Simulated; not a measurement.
# Ba2C: a single-point run

Wanted: a converged single-point run for Ba2C, and a check of what comes out. The structure is shown as the input types it. The cell is built on a prototype (antifluorite) and needn't be the phase found in nature.

Computed with an electronic-structure code (density functional or hybrid calculation with the settings of its input, plane waves (as first typed), unless a step's input says otherwise).

## 1. The starting structure

The structure is cubic, space group Fm-3m (No. 225). Conventional cell: a = 7.013 Å, b = 7.013 Å, c = 7.013 Å, α = 90.00°, β = 90.00°, γ = 90.00°. Around C (site symmetry m-3m) lie 8 Ba at 3.04 Å. Ba (site symmetry -43m) has 4 C at 3.04 Å as nearest neighbours.

As a file:

```xyz
3
Lattice="0.0000 3.5066 3.5066 3.5066 0.0000 3.5066 3.5066 3.5066 0.0000" Properties=species:S:1:pos:R:3 pbc="T T T"
C     0.0000    0.0000    0.0000
Ba    1.7533    1.7533    1.7533
Ba    5.2600    5.2600    5.2600
```

## 2. The calculation

Input file input.yaml:

```yaml
crystal:
  lattice:
    - [0.0, 3.5066490074, 3.5066490074]
    - [3.5066490074, 0.0, 3.5066490074]
    - [3.5066490074, 3.5066490074, 0.0]
  atoms:
    - { symbol: C, position: [0.0, 0.0, 0.0] }
    - { symbol: Ba, position: [0.25, 0.25, 0.25] }
    - { symbol: Ba, position: [0.75, 0.75, 0.75] }
kpoints:
  mp_grid: { grid: [4, 4, 4] }
hamiltonian:
  xc: pbe
scf:
  occupations: { method: fermi_dirac, width: 0.02 }
  n_extra_bands: 4
  convergence: { dr2_threshold: 0.0 }
  max_iter: 100
output:
  forces: true
  stress: true
  eigenvalues: true
```

On the command line:

```bash
$ dft run input.yaml --threads 4 --pin off --max-ram 3686MiB --backend cpu --events-out ev --progress --plain --runs-dir out
```

What happens when this is run?

The run ended at the input check. The line that matters: «invalid value for `scf.convergence.dr2_threshold`: must be finite and > 0; got 0 eV»

In the input, scf.convergence.dr2_threshold is 0.0. The program checks this value's range before starting, and it fails the check.

Fix: delete scf.convergence.dr2_threshold (the default then holds).

Cost: the run behind this (3 atoms in its input) lasted 0.01 s of wall time on 4 threads of Arm Neoverse V1. The host was shared, and the program was a development build.
